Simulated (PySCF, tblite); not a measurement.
# C3H8BClO3: geometry, infrared bands and NMR shifts

What infrared bands and NMR shifts should C3H8BClO3 (`COCCOB(O)Cl`) show?

Programs: tblite 0.8.0 and PySCF 2.14.0, with density-fitted response routines of our own. Each step states its level of theory. These are calculated values for one molecule in the gas phase, unless marked as measured. Atoms count from 0, in the outputs and in this text.

## Step 1: Starting geometry

16 atoms, charge 0, multiplicity 1; geometry from: force field or distance geometry start.

Bonds of the start (Å): C0–O1 1.40, O1–C2 1.42, C2–C3 1.50, C3–O4 1.38, O4–B5 1.45, B5–O6 1.47, B5–Cl7 1.82, C0–H8 1.09, C0–H9 1.12, C0–H10 1.10, C2–H11 1.12, C2–H12 1.13, C3–H13 1.12, C3–H14 1.10, O6–H15 0.99.

## Step 2: Optimising the geometry with GFN2-xTB

Job settings and geometry (Å):

```
{"job": {"kind": "relax", "xc": "GFN2-xTB", "basis": "xTB"}, "charge": 0, "multiplicity": 1}
C     -2.923800     0.357800    -0.254900
O     -1.668400    -0.021300    -0.732000
C     -0.799800     0.121300     0.382500
C      0.587500    -0.263800    -0.043500
O      1.386500    -0.111200     1.074800
B      2.779600    -0.447200     0.853800
O      3.556800     0.460300    -0.006300
Cl     3.348200    -2.166200     1.049500
H     -2.842200     1.395300     0.076700
H     -3.093300    -0.256700     0.668500
H     -3.731000     0.214700    -0.994400
H     -0.859500     1.183500     0.718400
H     -1.215400    -0.570800     1.177200
H      0.560800    -1.358200    -0.289800
H      0.918200     0.291000    -0.938600
H      3.988400     1.180500     0.514200
```

Run with:

```
$ OMP_NUM_THREADS=1 python probes_run.py task.json out
```

The driver reads the jobs from task.json and runs them one after another.

Standard output:

```text
step      E/eV     max force
  0    -776.30005    3.513
  1    -776.72212    2.074
  2    -776.93222    1.144
  3    -776.98464    0.703
  4    -777.06330    0.710
  5    -777.09535    0.577
  6    -777.18353    1.004
  7    -777.23293    0.848
  8    -777.34563    0.888
  9    -777.40221    1.102
 10    -777.48127    1.136
 11    -777.37839    2.972
 12    -777.55898    0.439
 13    -777.57726    0.324
 14    -777.59978    0.452
 15    -777.61228    0.421
 16    -777.64070    0.308
 17    -777.65065    0.276
 18    -777.66242    0.346
 19    -777.67404    0.356
 20    -777.68633    0.364
 21    -777.69719    0.436
 22    -777.70810    0.351
 23    -777.73449    0.501
 24    -777.76501    0.593
 25    -777.80105    0.545
 26    -777.83452    0.554
 27    -777.85777    0.668
 28    -777.88126    0.515
 29    -777.90320    0.429
 30    -777.94514    0.326
 31    -777.95601    0.314
 32    -777.97636    0.271
 33    -777.98757    0.215
 34    -777.99626    0.168
 35    -778.00019    0.224
 36    -778.00287    0.145
 37    -778.00544    0.101
 38    -778.00770    0.103
 39    -778.00954    0.102
 40    -778.01132    0.102
 41    -778.01324    0.118
 42    -778.01562    0.116
 43    -778.01849    0.127
 44    -778.02181    0.137
 45    -778.02543    0.157
 46    -778.02919    0.184
 47    -778.03266    0.155
 48    -778.03544    0.122
 49    -778.03757    0.111
 50    -778.03958    0.114
 51    -778.04194    0.157
 52    -778.04442    0.150
 53    -778.04663    0.108
 54    -778.04844    0.109
 55    -778.05000    0.116
 56    -778.05134    0.104
 57    -778.05255    0.100
 58    -778.05374    0.079
 59    -778.05500    0.093
 60    -778.05629    0.113
 61    -778.05735    0.089
 62    -778.05801    0.077
 63    -778.05848    0.064
 64    -778.05894    0.065
 65    -778.05932    0.081
 66    -778.05956    0.046
 67    -778.05967    0.024
 68    -778.05974    0.023
 69    -778.05984    0.033
 70    -778.05998    0.049
 71    -778.06024    0.059
 72    -778.06068    0.056
 73    -778.06138    0.068
 74    -778.06230    0.078
 75    -778.06333    0.108
 76    -778.06441    0.128
 77    -778.06563    0.113
 78    -778.06703    0.094
 79    -778.06845    0.098
 80    -778.06974    0.108
 81    -778.07078    0.094
 82    -778.07162    0.077
 83    -778.07208    0.096
 84    -778.07305    0.083
 85    -778.07361    0.077
 86    -778.07445    0.076
 87    -778.07480    0.067
 88    -778.07572    0.063
 89    -778.07637    0.043
 90    -778.07666    0.034
 91    -778.07680    0.038
 92    -778.07699    0.037
 93    -778.07733    0.037
 94    -778.07783    0.042
 95    -778.07823    0.048
 96    -778.07867    0.060
 97    -778.07906    0.061
 98    -778.07957    0.053
 99    -778.08005    0.052
100    -778.08037    0.040
101    -778.08063    0.039
102    -778.08092    0.039
103    -778.08123    0.042
104    -778.08159    0.051
105    -778.08195    0.044
106    -778.08228    0.030
107    -778.08248    0.023
108    -778.08267    0.041
109    -778.08281    0.033
110    -778.08300    0.032
111    -778.08314    0.032
112    -778.08331    0.026
113    -778.08347    0.028
114    -778.08359    0.030
115    -778.08372    0.026
116    -778.08390    0.031
117    -778.08414    0.035
118    -778.08438    0.030
119    -778.08458    0.028
120    -778.08477    0.031
121    -778.08502    0.038
122    -778.08548    0.050
123    -778.08628    0.072
124    -778.08739    0.095
125    -778.08859    0.100
126    -778.08970    0.083
127    -778.08986    0.180
128    -778.09104    0.054
129    -778.09150    0.072
130    -778.09187    0.056
131    -778.09204    0.080
132    -778.09220    0.079
133    -778.09235    0.031
134    -778.09250    0.020
135    -778.09267    0.034
136    -778.09274    0.017
137    -778.09278    0.015
138    -778.09282    0.013
139    -778.09286    0.042
140    -778.09291    0.019
141    -778.09296    0.016
142    -778.09303    0.018
143    -778.09311    0.018
144    -778.09332    0.029
145    -778.09364    0.041
146    -778.09411    0.053
147    -778.09471    0.057
148    -778.09539    0.079
149    -778.09541    0.146
150    -778.09649    0.076
151    -778.09694    0.046
152    -778.09760    0.029
153    -778.09796    0.055
154    -778.09824    0.034
155    -778.09843    0.035
156    -778.09858    0.037
157    -778.09866    0.027
158    -778.09872    0.025
159    -778.09881    0.024
160    -778.09885    0.018
161    -778.09888    0.007
```

The steps of the relaxation: (not every step is listed)

| step | energy from step 0 (eV) | largest force (eV/Å) |
| --- | --- | --- |
| 0 | 0.0000 | 3.5128 |
| 1 | -0.4221 | 2.0738 |
| 2 | -0.6322 | 1.1444 |
| 3 | -0.6846 | 0.7029 |
| 4 | -0.7632 | 0.7104 |
| 5 | -0.7953 | 0.5769 |
| 6 | -0.8835 | 1.0038 |
| 7 | -0.9329 | 0.8479 |
| 8 | -1.0456 | 0.8884 |
| 22 | -1.4080 | 0.3507 |
| 36 | -1.7028 | 0.1455 |
| 50 | -1.7395 | 0.1137 |
| 64 | -1.7589 | 0.0653 |
| 78 | -1.7670 | 0.0942 |
| 92 | -1.7769 | 0.0368 |
| 106 | -1.7822 | 0.0302 |
| 120 | -1.7847 | 0.0311 |
| 134 | -1.7924 | 0.0202 |
| 148 | -1.7953 | 0.0788 |
| 156 | -1.7985 | 0.0374 |
| 157 | -1.7986 | 0.0269 |
| 158 | -1.7987 | 0.0252 |
| 159 | -1.7988 | 0.0237 |
| 160 | -1.7988 | 0.0185 |
| 161 | -1.7988 | 0.0073 |

Close pairs (by a distance rule), those that changed most:

| bond | before (Å) | after (Å) | change (Å) |
| --- | --- | --- | --- |
| B5–O6 | 1.472 | 1.342 | -0.130 |
| O4–B5 | 1.450 | 1.345 | -0.105 |
| B5–Cl7 | 1.821 | 1.745 | -0.076 |
| C3–O4 | 1.383 | 1.416 | +0.033 |
| C2–H12 | 1.133 | 1.101 | -0.032 |
| O6–H15 | 0.988 | 0.958 | -0.030 |
| C3–H13 | 1.122 | 1.094 | -0.028 |
| C2–C3 | 1.501 | 1.529 | +0.028 |

The final coordinates are the input of the step that follows.

## Step 3: Vibrational analysis with GFN2-xTB

Job settings and geometry (Å):

```
{"job": {"kind": "ir", "xc": "GFN2-xTB", "basis": "xTB"}, "charge": 0, "multiplicity": 1}
C     -2.895107     0.164806     0.110617
O     -1.715691    -0.132389    -0.595371
C     -0.552952     0.226562     0.107923
C      0.655286    -0.212821    -0.719703
O      1.864134     0.243785    -0.141836
B      2.512489    -0.340615     0.881075
O      3.647536     0.192052     1.359692
Cl     1.951927    -1.808935     1.638707
H     -2.981660     1.241071     0.305415
H     -2.931748    -0.371334     1.066576
H     -3.720714    -0.158404    -0.519383
H     -0.516038     1.316639     0.266763
H     -0.524484    -0.267459     1.091518
H      0.655173    -1.303719    -0.803060
H      0.595596     0.229339    -1.717056
H      3.948653     0.990365     0.924196
```

Standard output:

```text
mode    cm-1     km/mol
  1      37.2      3.47
  2      62.1      4.58
  3      77.8      0.53
  4      99.2      2.76
  5     178.3      5.92
  6     217.7      3.59
  7     234.0      5.72
  8     297.5      9.57
  9     359.5      0.08
 10     437.3      2.46
 11     466.9      3.38
 12     487.2      4.81
 13     570.3    189.38
 14     579.9     71.67
 15     823.5      1.92
 16     874.7    201.33
 17     999.4     19.29
 18    1041.0     88.50
 19    1066.2     68.42
 20    1109.6      1.58
 21    1122.2     93.70
 22    1136.6     16.83
 23    1155.4    108.41
 24    1174.1      8.39
 25    1197.3     94.47
 26    1250.5      8.42
 27    1288.4     77.63
 28    1314.6    539.02
 29    1352.8     11.86
 30    1404.8      0.12
 31    1456.3     12.85
 32    1466.9      6.65
 33    1484.4     11.42
 34    1490.8      0.88
 35    2841.6     52.97
 36    2875.4     42.56
 37    2899.1     51.17
 38    2921.6     47.14
 39    2945.8     27.49
 40    2969.8     24.87
 41    3034.4     16.05
 42    3610.7     23.93
```

The strongest bands and the atoms that carry them (share of the mass-weighted mode):

| cm⁻¹ | km/mol | atoms |
| --- | --- | --- |
| 570 | 189.4 | H15 56 %, B5 20 %, O6 15 % |
| 875 | 201.3 | H15 39 %, O6 18 %, C3 15 %, O4 11 % |
| 1041 | 88.5 | C3 23 %, H15 21 %, B5 14 %, C2 13 % |
| 1122 | 93.7 | O1 48 %, C0 23 %, C2 18 % |
| 1155 | 108.4 | O4 24 %, B5 23 %, C3 14 % |
| 1197 | 94.5 | H11 21 %, H13 19 %, H12 18 %, H14 17 % |
| 1288 | 77.6 | H13 32 %, H14 16 %, H12 13 %, C3 12 % |
| 1315 | 539.0 | B5 54 %, O4 17 %, O6 11 % |

## Step 4: Nuclear shieldings: PBE0/pcSseg-1

Settings changed since step 3:

```diff
@@ -1,2 +1,2 @@
-{"job": {"kind": "ir", "xc": "GFN2-xTB", "basis": "xTB"}, "charge": 0, "multiplicity": 1}
+{"job": {"kind": "nmr", "xc": "PBE0", "basis": "pcSseg-1"}, "charge": 0, "multiplicity": 1}
 C     -2.895107     0.164806     0.110617
```

Level: GIAO PBE0/pcSseg-1 NMR shielding, non-relativistic, gas phase.

Standard output:

```text
coarse grid: 14192 points
cycle   1  E = -829.1356842703  dE =  1.117e+00  |g| = 9.115e-01  |ddm| = 3.386e+00
cycle   2  E = -828.9971680712  dE =  1.385e-01  |g| = 1.282e+00  |ddm| = 1.389e+00
cycle   3  E = -829.2810292988  dE = -2.839e-01  |g| = 8.430e-02  |ddm| = 8.680e-01
cycle   4  E = -829.2823314336  dE = -1.302e-03  |g| = 3.158e-02  |ddm| = 8.502e-02
cycle   5  E = -829.2825003861  dE = -1.690e-04  |g| = 9.814e-03  |ddm| = 2.644e-02
cycle   6  E = -829.2825152661  dE = -1.488e-05  |g| = 3.491e-03  |ddm| = 7.982e-03
cycle   7  E = -829.2825172513  dE = -1.985e-06  |g| = 7.530e-04  |ddm| = 2.880e-03
final grid: 133184 points
cycle   8  E = -829.3589241832  dE = -4.318e-05  |g| = 1.383e-02  |ddm| = 2.454e-02
cycle   9  E = -829.3588930002  dE =  3.118e-05  |g| = 1.935e-02  |ddm| = 1.751e-02
cycle  10  E = -829.3589579104  dE = -6.491e-05  |g| = 1.299e-03  |ddm| = 1.063e-02
cycle  11  E = -829.3589582536  dE = -3.432e-07  |g| = 2.765e-04  |ddm| = 1.238e-03
cycle  12  E = -829.3589582672  dE = -1.358e-08  |g| = 1.109e-04  |ddm| = 2.390e-04
cycle  13  E = -829.3589582691  dE = -1.949e-09  |g| = 3.165e-05  |ddm| = 7.420e-05
cycle  14  E = -829.3589582693  dE = -1.742e-10  |g| = 7.150e-06  |ddm| = 2.392e-05
converged SCF energy = -829.3589582693

GIAO shielding tensors (ppm)
atom      isotropic    diamagn.    paramagn.     s11        s22        s33       span
  0 C      125.025     243.208    -118.183     93.806     97.497    183.770     89.964
  1 O      320.156     396.876     -76.720    295.992    315.685    348.790     52.797
  2 C      112.136     249.730    -137.594     77.698     91.229    167.480     89.782
  3 C      118.658     245.958    -127.299     88.959    102.914    164.101     75.142
  4 O      216.088     395.735    -179.647     87.270    255.764    305.229    217.959
  5 B       77.287     195.772    -118.485     68.931     80.111     82.818     13.887
  6 O      218.213     381.452    -163.239    126.490    260.955    267.194    140.705
  7 Cl     910.267    1149.383    -239.117    756.492    965.002   1009.305    252.812
  8 H       28.336      28.632      -0.297     24.728     25.814     34.466      9.737
  9 H       28.331      28.918      -0.587     24.586     26.294     34.113      9.527
 10 H       27.770      27.684       0.086     23.798     25.152     34.360     10.562
 11 H       28.348      32.900      -4.551     24.855     28.960     31.231      6.376
 12 H       28.009      33.586      -5.577     23.824     26.768     33.434      9.609
 13 H       27.338      31.539      -4.201     23.973     27.742     30.298      6.325
 14 H       27.608      30.369      -2.761     22.877     27.910     32.037      9.160
 15 H       27.498      30.881      -3.383     20.897     23.168     38.428     17.530
```

Run time: 50 s. Hardware: 1 thread of Arm Neoverse N1, shared host; peak memory 0.82 GiB.

Shifts follow as δ = σ(reference) − σ, with reference shieldings (ppm) from runs at the same level and on the same kind of geometry: 1H TMS 31.72, 13C TMS 186.9, 17O H2O 336.1, 11B BF3·OEt2 100.1, 35Cl HCl 950. The references are single molecules in the gas phase, so shifts against H2O, NH3, PH3, H3PO4 or CFCl3 are not on the usual liquid scales and can be off by tens of ppm. Atoms listed in one row are averaged.

| atoms | environment | σ (ppm) | δ (ppm) | δ scaled to CDCl3 |
| --- | --- | --- | --- | --- |
| C2 | sp3 CH2 bonded to O | 112.1 | 74.8 | 71.1 |
| C3 | sp3 CH2 bonded to O | 118.7 | 68.3 | 64.7 |
| C0 | methyl carbon bonded to O | 125.0 | 61.9 | 58.5 |
| H13, H14 | hydrogen on an sp3 CH2 bonded to O | 27.47 | 4.24 | 4.11 |
| H15 | hydrogen on an oxygen bonded to B | 27.50 | 4.22 | – |
| H8, H9, H10 | hydrogen on a methyl carbon bonded to O | 28.15 | 3.57 | 3.47 |
| H11, H12 | hydrogen on an sp3 CH2 bonded to O | 28.18 | 3.54 | 3.44 |
| O4 | oxygen bonded to C, B | 216.1 | 120.0 | – |
| O6 | oxygen bonded to B, H | 218.2 | 117.9 | – |
| O1 | ether oxygen | 320.2 | 15.9 | – |
| B5 | boron bonded to Cl, 2 O | 77.3 | 22.8 | – |
| Cl7 | chlorine bonded to B | 910 | 40 | – |

The scaled column applies a straight-line fit of computed shieldings to shifts measured in CDCl3, with any fitted terms for Cl, Br or S neighbours (root-mean-square error 0.16 ppm for H, 1.9 ppm for C).

Charges from the same density, by scheme (e):

| atoms | Mulliken | IAO | Hirshfeld | ESP fit |
| --- | --- | --- | --- | --- |
| C0 | -0.03 | -0.20 | -0.04 | -0.12 |
| O1 | -0.53 | -0.39 | -0.14 | -0.37 |
| C2 | 0.03 | -0.05 | -0.01 | 0.13 |
| C3 | 0.07 | -0.05 | 0.01 | 0.12 |
| O4 | -0.50 | -0.41 | -0.18 | -0.47 |
| B5 | 0.56 | 0.44 | 0.25 | 0.62 |
| O6 | -0.38 | -0.54 | -0.26 | -0.67 |
| Cl7 | -0.26 | -0.12 | -0.08 | -0.18 |

Mayer bond orders: C0–O1 0.93, O1–C2 0.93, C2–C3 1.04, C3–O4 0.84, O4–B5 1.18, B5–O6 1.27, B5–Cl7 1.01.

## Step 5: Results

| quantity | value |
| --- | --- |
| strongest single infrared mode (GFN2-xTB) | 1315 cm⁻¹, 539 km/mol |
| zero-point energy (GFN2-xTB) | 74.9 kcal/mol |
| 13C shifts against TMS (PBE0/pcSseg-1) | 74.8, 68.3, 61.9 ppm |
| 1H shifts against TMS (PBE0/pcSseg-1, means over atoms taken as alike) | 4.24, 4.22, 3.57, 3.54 ppm |
| 17O shifts against H2O (PBE0/pcSseg-1) | 120.0, 117.9, 15.9 ppm |
| 11B shifts against BF3·OEt2 (PBE0/pcSseg-1) | 22.8 ppm |
| 35Cl shifts against HCl (PBE0/pcSseg-1) | 40 ppm |

**Reading.** The optimisation took 161 steps and gained 1.799 eV; among the close pairs (by a distance rule), B5–O6 changed most, from 1.472 to 1.342 Å. No mode is imaginary among the 42: a minimum at this level. The strongest single mode, at 1315 cm⁻¹, moves mainly B5. GFN2-xTB is a fitted tight-binding method: band positions and strengths are rough. Its intensities can rank the bands wrongly. At PBE0/pcSseg-1: Shielding is most anisotropic at Cl7 (span 253 ppm, paramagnetic term -239 ppm).
